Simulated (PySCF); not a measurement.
# How the numerical set-up moves the result for TeC, part 3 of 4

PySCF 2.14.0; each run moves one setting of the base script, with the edits that it forces. Earlier steps stand in the parts before.

### 5 X2c-svpall (core potential off, X2C on)

Edit 3 changes basis set: lanl2dz → x2c-svpall; core potential: on → off; spin-free X2C: off → on. The core potential changes with it: totals don't compare.

Input file input.py:

```python
from pyscf import gto, scf
from pyscf.geomopt.geometric_solver import optimize

mol = gto.M(
    atom='Te 0 0 0; C 0 0 2.131',
    basis='x2c-svpall',
    charge=0,
    spin=0,
    verbose=4,
)
mf = scf.RHF(mol)
mf = mf.sfx2c1e()
mf.kernel()
mol_eq = optimize(mf, maxsteps=30)
print('optimised geometry (angstrom)')
print(mol_eq.tostring('raw'))
print('orbital energies (hartree):', mf.mo_energy[..., max(0, mol.nelec[1]-3):mol.nelec[0]+3].round(4))
```

Launch:

```sh
OMP_NUM_THREADS=1 python input.py
```

The program printed:

```text
[... 4 set-up lines left out, the same as in an earlier log ...]
[INPUT] num. electrons = 58
[... 8 set-up lines left out, the same as in an earlier log ...]
nuclear repulsion = 77.4769074645894
number of shells = 6
number of NR pGTOs = 129
number of NR cGTOs = 50
basis = x2c-svpall
ecp = {}
[... 1 set-up line left out, the same as in an earlier log ...]
******** <class 'pyscf.x2c.sfx2c1e.sfX2C1eRHF'> ********
method = sfX2C1eRHF
[... 13 set-up lines left out, the same as in an earlier log ...]
******** <class 'pyscf.x2c.sfx2c1e.SpinFreeX2CHelper'> ********
approx = 1e
xuncontract = 1
[... 2 set-up lines left out, the same as in an earlier log ...]
init E= -6827.54252207204
  HOMO = -0.250987474403213  LUMO = -0.0413212713310758  gap/eV = 5.70531
cycle= 1 E= -6827.78853287661  delta_E= -0.246  |g|= 0.595  |ddm|= 1.67
  HOMO = -0.376246242241052  LUMO = -0.113696545144085  gap/eV = 7.14434
cycle= 2 E= -6827.30683879577  delta_E= 0.482  |g|= 1.42  |ddm|= 2.11
  HOMO = -0.338466275042143  LUMO = -0.0303561454504293  gap/eV = 8.38410
cycle= 3 E= -6827.95123240601  delta_E= -0.644  |g|= 0.107  |ddm|= 1.27
  HOMO = -0.347697313221001  LUMO = 0.00279853086142395  gap/eV = 9.53748
cycle= 4 E= -6827.95736607784  delta_E= -0.00613  |g|= 0.0272  |ddm|= 0.182
  HOMO = -0.347409398688956  LUMO = 0.00588742781715665  gap/eV = 9.61370
cycle= 5 E= -6827.95846945768  delta_E= -0.0011  |g|= 0.0195  |ddm|= 0.0965
  HOMO = -0.34610628258679  LUMO = 0.00488607098048215  gap/eV = 9.55099
cycle= 6 E= -6827.95892934743  delta_E= -0.00046  |g|= 0.0092  |ddm|= 0.0705
  HOMO = -0.346528450181804  LUMO = 0.00471909948209676  gap/eV = 9.55793
cycle= 7 E= -6827.95906652572  delta_E= -0.000137  |g|= 0.00124  |ddm|= 0.0582
  HOMO = -0.346174131733152  LUMO = 0.00498340640683288  gap/eV = 9.55548
cycle= 8 E= -6827.95906901615  delta_E= -2.49e-06  |g|= 0.000207  |ddm|= 0.00735
  HOMO = -0.346156705449537  LUMO = 0.00494299485691835  gap/eV = 9.55391
cycle= 9 E= -6827.95906907465  delta_E= -5.85e-08  |g|= 6.15e-05  |ddm|= 0.00112
  HOMO = -0.346151738184379  LUMO = 0.00493604649701067  gap/eV = 9.55359
cycle= 10 E= -6827.95906907673  delta_E= -2.08e-09  |g|= 3.01e-06  |ddm|= 0.000194
  HOMO = -0.346152037019102  LUMO = 0.00493642209272869  gap/eV = 9.55360
cycle= 11 E= -6827.95906907673  delta_E= 1.82e-12  |g|= 5.19e-07  |ddm|= 9.71e-06
  HOMO = -0.346152022087263  LUMO = 0.00493622598665503  gap/eV = 9.55360
Extra cycle  E= -6827.95906907673  delta_E= -2.73e-12  |g|= 4.06e-07  |ddm|= 1.29e-06
converged SCF energy = -6827.95906907673
Create scanner for <class 'pyscf.grad.rhf.Gradients'>
Create scanner for <class 'pyscf.x2c.sfx2c1e.sfX2C1eRHF'>
input.py

Current date and time:

#|     Arguments passed to driver run_optimizer():      |#
logIni                    <dir>
maxiter                   30
----------------------------------------------------------
Custom engine selected.
Bonds will be generated from interatomic distances less than 1.20 times sum of covalent radii
6 internal coordinates being used (instead of 6 Cartesians)
Internal coordinate system (atoms numbered from 1):
Distance 1-2
Translation-X 1-2
Translation-Y 1-2
Translation-Z 1-2
Rotation-A 1-2
Rotation-B 1-2
Rotation-C 1-2
> ===== Optimization Info: ====
> Job type: Energy minimization
> Maximum number of optimization cycles: 30
> Initial / maximum trust radius (Angstrom): 0.100 / 0.300
> Convergence Criteria:
> Will converge when all 5 criteria are reached:
>  |Delta-E| < 1.00e-06
>  RMS-Grad  < 3.00e-04
>  Max-Grad  < 4.50e-04
>  RMS-Disp  < 1.20e-03
>  Max-Disp  < 1.80e-03
> === End Optimization Info ===

Geometry optimization cycle 1
Cartesian coordinates (Angstrom)
 Atom        New coordinates             dX        dY        dZ
  Te   0.000000   0.000000   0.000000    0.000000  0.000000  0.000000
   C   0.000000   0.000000   2.131000    0.000000  0.000000  0.000000

WARN: Mole.unit (angstrom) is changed to Bohr

New geometry
   1 Te     0.000000000000   0.000000000000   0.000000000000 AA    0.000000000000   0.000000000000   0.000000000000 Bohr
   2 C      0.000000000000   0.000000000000   2.131000000000 AA    0.000000000000   0.000000000000   4.027006371448 Bohr

******** <class 'pyscf.scf.hf.sfX2C1eRHF_Scanner'> ********
method = sfX2C1eRHF_Scanner
initial guess = minao
damping factor = 0
level_shift factor = 0
DIIS = <class 'pyscf.scf.diis.CDIIS'>
diis_start_cycle = 1
diis_space = 8
diis_damp = 0
SCF conv_tol = 1e-09
SCF conv_tol_grad = None
SCF max_cycles = 50
direct_scf = True
direct_scf_tol = 1e-13

******** <class 'pyscf.x2c.sfx2c1e.SpinFreeX2CHelper'> ********
approx = 1e
xuncontract = 1
Set gradient conv threshold to 3.16228e-05
init E= -6827.95906907673
  HOMO = -0.346152033783609  LUMO = 0.00493636556966268  gap/eV = 9.55360
cycle= 1 E= -6827.95906907674  delta_E= -2.73e-12  |g|= 5.59e-07  |ddm|= 1.18e-06
  HOMO = -0.346152019231111  LUMO = 0.00493619310204776  gap/eV = 9.55360
Extra cycle  E= -6827.95906907673  delta_E= 1.82e-12  |g|= 6.89e-07  |ddm|= 1.55e-06
converged SCF energy = -6827.95906907673

******** <class 'pyscf.grad.rhf.Gradients_Scanner'> for <class 'pyscf.scf.hf.sfX2C1eRHF_Scanner'> ********
unit = Eh/Bohr
--------------- sfX2C1eRHF_Scanner gradients ---------------
         x                y                z
0 Te    -0.0000000000    -0.0000000000    -0.1090733980
1 C     0.0000000000     0.0000000000     0.1090733980
----------------------------------------------
cycle 1: E = -6827.95906908  dE = -6827.96  norm(grad) = 0.154253
Step    0 : Gradient = 1.091e-01/1.091e-01 (rms/max) Energy = -6827.9590690767
Hessian Eigenvalues: 5.00000e-02 5.00000e-02 5.00000e-02 ... 5.00000e-02 5.00000e-02 1.10312e-01

Geometry optimization cycle 2
Cartesian coordinates (Angstrom)
 Atom        New coordinates             dX        dY        dZ
  Te   0.000000   0.000000   0.100000    0.000000  0.000000  0.100000
   C  -0.000000  -0.000000   2.031000   -0.000000 -0.000000 -0.100000
New geometry
   1 Te     0.000000000004   0.000000000041   0.100000000003 AA    0.000000000008   0.000000000078   0.188972612463 Bohr
   2 C     -0.000000000004  -0.000000000041   2.030999999997 AA   -0.000000000008  -0.000000000078   3.838033758986 Bohr

******** <class 'pyscf.scf.hf.sfX2C1eRHF_Scanner'> ********
method = sfX2C1eRHF_Scanner
initial guess = minao
damping factor = 0
level_shift factor = 0
DIIS = <class 'pyscf.scf.diis.CDIIS'>
diis_start_cycle = 1
diis_space = 8
diis_damp = 0
SCF conv_tol = 1e-09
SCF conv_tol_grad = None
SCF max_cycles = 50
direct_scf = True
direct_scf_tol = 1e-13

******** <class 'pyscf.x2c.sfx2c1e.SpinFreeX2CHelper'> ********
approx = 1e
xuncontract = 1
Set gradient conv threshold to 3.16228e-05
init E= -6828.10604847096
  HOMO = -0.333651481702711  LUMO = 0.0590241439767606  gap/eV = 10.68525
cycle= 1 E= -6827.9884035696  delta_E= 0.118  |g|= 0.0642  |ddm|= 0.289
  HOMO = -0.373622449272431  LUMO = 0.0252127692058021  gap/eV = 10.85286
cycle= 2 E= -6827.98983126108  delta_E= -0.00143  |g|= 0.0269  |ddm|= 0.183
  HOMO = -0.368371613619072  LUMO = 0.0243837143601958  gap/eV = 10.68742
cycle= 3 E= -6827.99005854925  delta_E= -0.000227  |g|= 0.0178  |ddm|= 0.0527
  HOMO = -0.36734311343923  LUMO = 0.0271438090824537  gap/eV = 10.73454
cycle= 4 E= -6827.99017038636  delta_E= -0.000112  |g|= 0.00437  |ddm|= 0.0275
  HOMO = -0.367917190486462  LUMO = 0.0264543893007128  gap/eV = 10.73140
cycle= 5 E= -6827.99019591998  delta_E= -2.55e-05  |g|= 0.00258  |ddm|= 0.0181
  HOMO = -0.36803818112818  LUMO = 0.0265437229160514  gap/eV = 10.73712
cycle= 6 E= -6827.99020256215  delta_E= -6.64e-06  |g|= 0.000623  |ddm|= 0.0107
  HOMO = -0.368065618420724  LUMO = 0.0264946131060652  gap/eV = 10.73653
cycle= 7 E= -6827.99020326284  delta_E= -7.01e-07  |g|= 9.42e-05  |ddm|= 0.00408
  HOMO = -0.368047755681834  LUMO = 0.0265038569437487  gap/eV = 10.73630
cycle= 8 E= -6827.99020327313  delta_E= -1.03e-08  |g|= 9.87e-06  |ddm|= 0.000475
  HOMO = -0.36804883822414  LUMO = 0.0265022537693047  gap/eV = 10.73628
cycle= 9 E= -6827.99020327318  delta_E= -4.37e-11  |g|= 1.26e-06  |ddm|= 3.08e-05
  HOMO = -0.368048918589152  LUMO = 0.0265022121640133  gap/eV = 10.73628
Extra cycle  E= -6827.99020327318  delta_E= -4.55e-12  |g|= 4.15e-07  |ddm|= 3.93e-06
converged SCF energy = -6827.99020327318

******** <class 'pyscf.grad.rhf.Gradients_Scanner'> for <class 'pyscf.scf.hf.sfX2C1eRHF_Scanner'> ********
unit = Eh/Bohr
--------------- sfX2C1eRHF_Scanner gradients ---------------
         x                y                z
0 Te     0.0000000000     0.0000000000    -0.0428901765
1 C    -0.0000000000    -0.0000000000     0.0428901765
----------------------------------------------
cycle 2: E = -6827.99020327  dE = -0.0311342  norm(grad) = 0.0606559
Step    1 : Displace = 1.000e-01/1.000e-01 (rms/max) Trust = 1.000e-01 (=) Grad = 4.289e-02/4.289e-02 (rms/max) E (change) = -6827.9902032732 (-3.113e-02) Quality = 0.934
Hessian Eigenvalues: 5.00000e-02 5.00000e-02 5.00000e-02 ... 5.00000e-02 5.00000e-02 1.75113e-01

Geometry optimization cycle 3
Cartesian coordinates (Angstrom)
 Atom        New coordinates             dX        dY        dZ
  Te  -0.000000  -0.000000   0.164805   -0.000000 -0.000000  0.064805
   C   0.000000   0.000000   1.966195    0.000000  0.000000 -0.064805
New geometry
   1 Te    -0.000000000553  -0.000000000214   0.164805211186 AA   -0.000000001045  -0.000000000404   0.311436713043 Bohr
   2 C      0.000000000553   0.000000000214   1.966194788809 AA    0.000000001045   0.000000000404   3.715569658396 Bohr

******** <class 'pyscf.scf.hf.sfX2C1eRHF_Scanner'> ********
method = sfX2C1eRHF_Scanner
initial guess = minao
damping factor = 0
level_shift factor = 0
DIIS = <class 'pyscf.scf.diis.CDIIS'>
diis_start_cycle = 1
diis_space = 8
diis_damp = 0
SCF conv_tol = 1e-09
SCF conv_tol_grad = None
SCF max_cycles = 50
direct_scf = True
direct_scf_tol = 1e-13

******** <class 'pyscf.x2c.sfx2c1e.SpinFreeX2CHelper'> ********
approx = 1e
xuncontract = 1
Set gradient conv threshold to 3.16228e-05
init E= -6828.07659153938
  HOMO = -0.363571372988102  LUMO = 0.0621141776533525  gap/eV = 11.58349
cycle= 1 E= -6827.98908713398  delta_E= 0.0875  |g|= 0.0459  |ddm|= 0.218
  HOMO = -0.388022139954076  LUMO = 0.0417315529999979  gap/eV = 11.69419
cycle= 2 E= -6827.98970399885  delta_E= -0.000617  |g|= 0.0231  |ddm|= 0.137
  HOMO = -0.385499431044928  LUMO = 0.0403644429372292  gap/eV = 11.58835
cycle= 3 E= -6827.98985938074  delta_E= -0.000155  |g|= 0.0115  |ddm|= 0.0403
  HOMO = -0.384313164860408  LUMO = 0.0423255459298625  gap/eV = 11.60943
cycle= 4 E= -6827.98990236214  delta_E= -4.3e-05  |g|= 0.00208  |ddm|= 0.0178
  HOMO = -0.384701712900675  LUMO = 0.0419844079165295  gap/eV = 11.61072
cycle= 5 E= -6827.98990634602  delta_E= -3.98e-06  |g|= 0.00105  |ddm|= 0.00774
  HOMO = -0.384736595200972  LUMO = 0.042037582464568  gap/eV = 11.61312
cycle= 6 E= -6827.98990705379  delta_E= -7.08e-07  |g|= 0.000271  |ddm|= 0.0034
  HOMO = -0.384756060433303  LUMO = 0.0420242783414408  gap/eV = 11.61328
cycle= 7 E= -6827.98990715067  delta_E= -9.69e-08  |g|= 5.29e-05  |ddm|= 0.00151
  HOMO = -0.384749620704563  LUMO = 0.042029381791276  gap/eV = 11.61325
cycle= 8 E= -6827.98990715469  delta_E= -4.01e-09  |g|= 5.07e-06  |ddm|= 0.000337
  HOMO = -0.384750210224472  LUMO = 0.0420286894604158  gap/eV = 11.61325
cycle= 9 E= -6827.98990715471  delta_E= -2e-11  |g|= 5.66e-07  |ddm|= 2.19e-05
  HOMO = -0.3847502474961  LUMO = 0.0420286652326133  gap/eV = 11.61325
Extra cycle  E= -6827.9899071547  delta_E= 3.64e-12  |g|= 2.14e-07  |ddm|= 1.9e-06
converged SCF energy = -6827.9899071547

******** <class 'pyscf.grad.rhf.Gradients_Scanner'> for <class 'pyscf.scf.hf.sfX2C1eRHF_Scanner'> ********
unit = Eh/Bohr
--------------- sfX2C1eRHF_Scanner gradients ---------------
         x                y                z
0 Te     0.0000000000     0.0000000000     0.0550982393
1 C    -0.0000000000    -0.0000000000    -0.0550982393
----------------------------------------------
cycle 3: E = -6827.98990715  dE = 0.000296118  norm(grad) = 0.0779207
Step    2 : Displace = 6.481e-02/6.481e-02 (rms/max) Trust = 1.414e-01 (+) Grad = 5.510e-02/5.510e-02 (rms/max) E (change) = -6827.9899071547 (+2.961e-04) Quality = -0.056
Hessian Eigenvalues: 5.00000e-02 5.00000e-02 5.00000e-02 ... 5.00000e-02 5.00000e-02 4.00070e-01

Geometry optimization cycle 4
Cartesian coordinates (Angstrom)
 Atom        New coordinates             dX        dY        dZ
  Te  -0.000000  -0.000000   0.132403    0.000000  0.000000 -0.032403
   C   0.000000   0.000000   1.998597   -0.000000 -0.000000  0.032403
New geometry
   1 Te    -0.000000000505  -0.000000000170   0.132402605594 AA   -0.000000000954  -0.000000000322   0.250204662751 Bohr
   2 C      0.000000000505   0.000000000170   1.998597394402 AA    0.000000000954   0.000000000322   3.776801708689 Bohr

******** <class 'pyscf.scf.hf.sfX2C1eRHF_Scanner'> ********
method = sfX2C1eRHF_Scanner
initial guess = minao
damping factor = 0
level_shift factor = 0
DIIS = <class 'pyscf.scf.diis.CDIIS'>
diis_start_cycle = 1
diis_space = 8
diis_damp = 0
SCF conv_tol = 1e-09
SCF conv_tol_grad = None
SCF max_cycles = 50
direct_scf = True
direct_scf_tol = 1e-13

******** <class 'pyscf.x2c.sfx2c1e.SpinFreeX2CHelper'> ********
approx = 1e
xuncontract = 1
Set gradient conv threshold to 3.16228e-05
init E= -6827.95317306321
  HOMO = -0.387558046716427  LUMO = 0.0234554255077488  gap/eV = 11.18425
cycle= 1 E= -6827.99280960331  delta_E= -0.0396  |g|= 0.024  |ddm|= 0.113
  HOMO = -0.374386457324408  LUMO = 0.0341269095113674  gap/eV = 11.11621
cycle= 2 E= -6827.99296903486  delta_E= -0.000159  |g|= 0.0134  |ddm|= 0.0713
  HOMO = -0.37570134802242  LUMO = 0.0351373371445284  gap/eV = 11.17949
cycle= 3 E= -6827.99302199763  delta_E= -5.3e-05  |g|= 0.00632  |ddm|= 0.023
  HOMO = -0.376348085142424  LUMO = 0.0340147403904687  gap/eV = 11.16654
cycle= 4 E= -6827.99303532396  delta_E= -1.33e-05  |g|= 0.00109  |ddm|= 0.00946
  HOMO = -0.3761599233421  LUMO = 0.034189953172332  gap/eV = 11.16619
cycle= 5 E= -6827.99303644295  delta_E= -1.12e-06  |g|= 0.000562  |ddm|= 0.00401
  HOMO = -0.376135228068094  LUMO = 0.034163284004615  gap/eV = 11.16479
cycle= 6 E= -6827.99303666044  delta_E= -2.17e-07  |g|= 0.00016  |ddm|= 0.00179
  HOMO = -0.376124217566315  LUMO = 0.0341714540378408  gap/eV = 11.16471
cycle= 7 E= -6827.99303669757  delta_E= -3.71e-08  |g|= 3.17e-05  |ddm|= 0.000913
  HOMO = -0.37612830739145  LUMO = 0.0341687657278132  gap/eV = 11.16475
cycle= 8 E= -6827.99303669913  delta_E= -1.56e-09  |g|= 3.11e-06  |ddm|= 0.000203
  HOMO = -0.376127902334046  LUMO = 0.0341691780803348  gap/eV = 11.16475
cycle= 9 E= -6827.99303669914  delta_E= -1.36e-11  |g|= 3.86e-07  |ddm|= 1.22e-05
  HOMO = -0.376127887256054  LUMO = 0.0341691929759097  gap/eV = 11.16475
Extra cycle  E= -6827.99303669913  delta_E= 4.55e-12  |g|= 1.41e-07  |ddm|= 1.15e-06
converged SCF energy = -6827.99303669913

******** <class 'pyscf.grad.rhf.Gradients_Scanner'> for <class 'pyscf.scf.hf.sfX2C1eRHF_Scanner'> ********
unit = Eh/Bohr
--------------- sfX2C1eRHF_Scanner gradients ---------------
         x                y                z
0 Te     0.0000000000    -0.0000000000    -0.0012306162
1 C    -0.0000000000     0.0000000000     0.0012306162
----------------------------------------------
cycle 4: E = -6827.9930367  dE = -0.00312954  norm(grad) = 0.00174035
Step    3 : Displace = 3.240e-02/3.240e-02 (rms/max) Trust = 3.240e-02 (-) Grad = 1.231e-03/1.231e-03 (rms/max) E (change) = -6827.9930366991 (-3.130e-03) Quality = 0.835
Hessian Eigenvalues: 5.00000e-02 5.00000e-02 5.00000e-02 ... 5.00000e-02 5.00000e-02 4.59962e-01

Geometry optimization cycle 5
Cartesian coordinates (Angstrom)
 Atom        New coordinates             dX        dY        dZ
  Te  -0.000000  -0.000000   0.133111   -0.000000  0.000000  0.000708
   C   0.000000   0.000000   1.997889    0.000000 -0.000000 -0.000708
New geometry
   1 Te    -0.000000000579  -0.000000000156   0.133110505138 AA   -0.000000001094  -0.000000000294   0.251542399014 Bohr
   2 C      0.000000000579   0.000000000156   1.997889494854 AA    0.000000001094   0.000000000294   3.775463972420 Bohr

******** <class 'pyscf.scf.hf.sfX2C1eRHF_Scanner'> ********
method = sfX2C1eRHF_Scanner
initial guess = minao
damping factor = 0
level_shift factor = 0
DIIS = <class 'pyscf.scf.diis.CDIIS'>
diis_start_cycle = 1
diis_space = 8
diis_damp = 0
SCF conv_tol = 1e-09
SCF conv_tol_grad = None
SCF max_cycles = 50
direct_scf = True
direct_scf_tol = 1e-13

******** <class 'pyscf.x2c.sfx2c1e.SpinFreeX2CHelper'> ********
approx = 1e
xuncontract = 1
Set gradient conv threshold to 3.16228e-05
init E= -6827.99391835878
  HOMO = -0.376062796810079  LUMO = 0.034572020097321  gap/eV = 11.17394
cycle= 1 E= -6827.99303847036  delta_E= 0.00088  |g|= 0.000511  |ddm|= 0.00238
  HOMO = -0.376348843922205  LUMO = 0.0343374965437269  gap/eV = 11.17534
cycle= 2 E= -6827.99303854579  delta_E= -7.54e-08  |g|= 0.000271  |ddm|= 0.00151
  HOMO = -0.376318636594331  LUMO = 0.0343189209394701  gap/eV = 11.17402
cycle= 3 E= -6827.9930385672  delta_E= -2.14e-08  |g|= 0.000136  |ddm|= 0.000475
  HOMO = -0.376305531403284  LUMO = 0.034342524702599  gap/eV = 11.17430
cycle= 4 E= -6827.99303857331  delta_E= -6.11e-09  |g|= 2.41e-05  |ddm|= 0.000203
  HOMO = -0.376309582134561  LUMO = 0.034338676944716  gap/eV = 11.17431
cycle= 5 E= -6827.99303857387  delta_E= -5.58e-10  |g|= 1.27e-05  |ddm|= 8.94e-05
  HOMO = -0.376309787294556  LUMO = 0.0343404748862673  gap/eV = 11.17436
Extra cycle  E= -6827.99303857395  delta_E= -7.73e-11  |g|= 8.64e-06  |ddm|= 3.64e-05
converged SCF energy = -6827.99303857395

******** <class 'pyscf.grad.rhf.Gradients_Scanner'> for <class 'pyscf.scf.hf.sfX2C1eRHF_Scanner'> ********
unit = Eh/Bohr
--------------- sfX2C1eRHF_Scanner gradients ---------------
         x                y                z
0 Te     0.0000000000    -0.0000000000    -0.0001687501
1 C    -0.0000000000     0.0000000000     0.0001687501
----------------------------------------------
cycle 5: E = -6827.99303857  dE = -1.87481e-06  norm(grad) = 0.000238649
Step    4 : Displace = 7.079e-04/7.079e-04 (rms/max) Trust = 4.582e-02 (+) Grad = 1.688e-04/1.688e-04 (rms/max) E (change) = -6827.9930385739 (-1.875e-06) Quality = 1.139
Hessian Eigenvalues: 5.00000e-02 5.00000e-02 5.00000e-02 ... 5.00000e-02 5.00000e-02 3.96889e-01

Geometry optimization cycle 6
Cartesian coordinates (Angstrom)
 Atom        New coordinates             dX        dY        dZ
  Te  -0.000000  -0.000000   0.133223   -0.000000  0.000000  0.000112
   C   0.000000   0.000000   1.997777    0.000000 -0.000000 -0.000112
New geometry
   1 Te    -0.000000000675  -0.000000000013   0.133223003452 AA   -0.000000001275  -0.000000000025   0.251754990015 Bohr
   2 C      0.000000000675   0.000000000013   1.997776996541 AA    0.000000001275   0.000000000025   3.775251381419 Bohr

******** <class 'pyscf.scf.hf.sfX2C1eRHF_Scanner'> ********
method = sfX2C1eRHF_Scanner
initial guess = minao
damping factor = 0
level_shift factor = 0
DIIS = <class 'pyscf.scf.diis.CDIIS'>
diis_start_cycle = 1
diis_space = 8
diis_damp = 0
SCF conv_tol = 1e-09
SCF conv_tol_grad = None
SCF max_cycles = 50
direct_scf = True
direct_scf_tol = 1e-13

******** <class 'pyscf.x2c.sfx2c1e.SpinFreeX2CHelper'> ********
approx = 1e
xuncontract = 1
Set gradient conv threshold to 3.16228e-05
init E= -6827.99317843438
  HOMO = -0.376300035002852  LUMO = 0.0344020515933127  gap/eV = 11.17577
cycle= 1 E= -6827.99303860749  delta_E= 0.00014  |g|= 8.73e-05  |ddm|= 0.000387
  HOMO = -0.3763451036522  LUMO = 0.0343673377352176  gap/eV = 11.17605
cycle= 2 E= -6827.99303860941  delta_E= -1.92e-09  |g|= 5.28e-05  |ddm|= 0.000264
  HOMO = -0.376340950935339  LUMO = 0.0343626328371312  gap/eV = 11.17581
cycle= 3 E= -6827.99303861028  delta_E= -8.72e-10  |g|= 2.28e-05  |ddm|= 8.75e-05
  HOMO = -0.37633828836827  LUMO = 0.0343692400179065  gap/eV = 11.17592
Extra cycle  E= -6827.9930386103  delta_E= -2.36e-11  |g|= 2.11e-05  |ddm|= 6.14e-05
converged SCF energy = -6827.9930386103

******** <class 'pyscf.grad.rhf.Gradients_Scanner'> for <class 'pyscf.scf.hf.sfX2C1eRHF_Scanner'> ********
unit = Eh/Bohr
--------------- sfX2C1eRHF_Scanner gradients ---------------
         x                y                z
0 Te    -0.0000000000     0.0000000000     0.0000011399
1 C     0.0000000000    -0.0000000000    -0.0000011399
----------------------------------------------
cycle 6: E = -6827.99303861  dE = -3.63571e-08  norm(grad) = 1.61203e-06
Step    5 : Displace = 1.125e-04/1.125e-04 (rms/max) Trust = 6.481e-02 (+) Grad = 1.140e-06/1.140e-06 (rms/max) E (change) = -6827.9930386103 (-3.636e-08) Quality = 1.013
Hessian Eigenvalues: 5.00000e-02 5.00000e-02 5.00000e-02 ... 5.00000e-02 5.00000e-02 3.96889e-01
Converged! =D

    #| If this code has benefited your research, please support us by citing: |#
    #| Wang, L.-P.; Song, C.C. (2016) "Geometry optimization made simple with |#
    #| translation and rotation coordinates", J. Chem, Phys. 144, 214108.     |#
    #|                                     |#
optimised geometry (angstrom)
Te         -0.00000000       -0.00000000        0.13322300
C           0.00000000        0.00000000        1.99777700
orbital energies (hartree): [-0.4204 -0.3462 -0.3462  0.0049  0.0049  0.1207]
```

It took 26 s on 1 thread of Intel Xeon 6975P-C, shared host; peak memory 0.16 GiB.

This run: at the starting geometry E(SCF) = -6827.959069 Eh, 11 cycles, optimised bond 1.865 Å in 6 steps; the optimisation lowers the energy by 0.924 eV.

Along the way: (the energy doesn't fall at every step)

| step | energy from step 1 (hartree) |
| --- | --- |
| 1 | 0.000000 |
| 2 | -0.031134 |
| 3 | -0.030838 |
| 4 | -0.033968 |
| 5 | -0.033969 |
| 6 | -0.033970 |

The bond:

| bond | before (Å) | after (Å) | change (Å) |
| --- | --- | --- | --- |
| Te1–C2 | 2.131 | 1.865 | -0.266 |

[end of part 3 of 4]
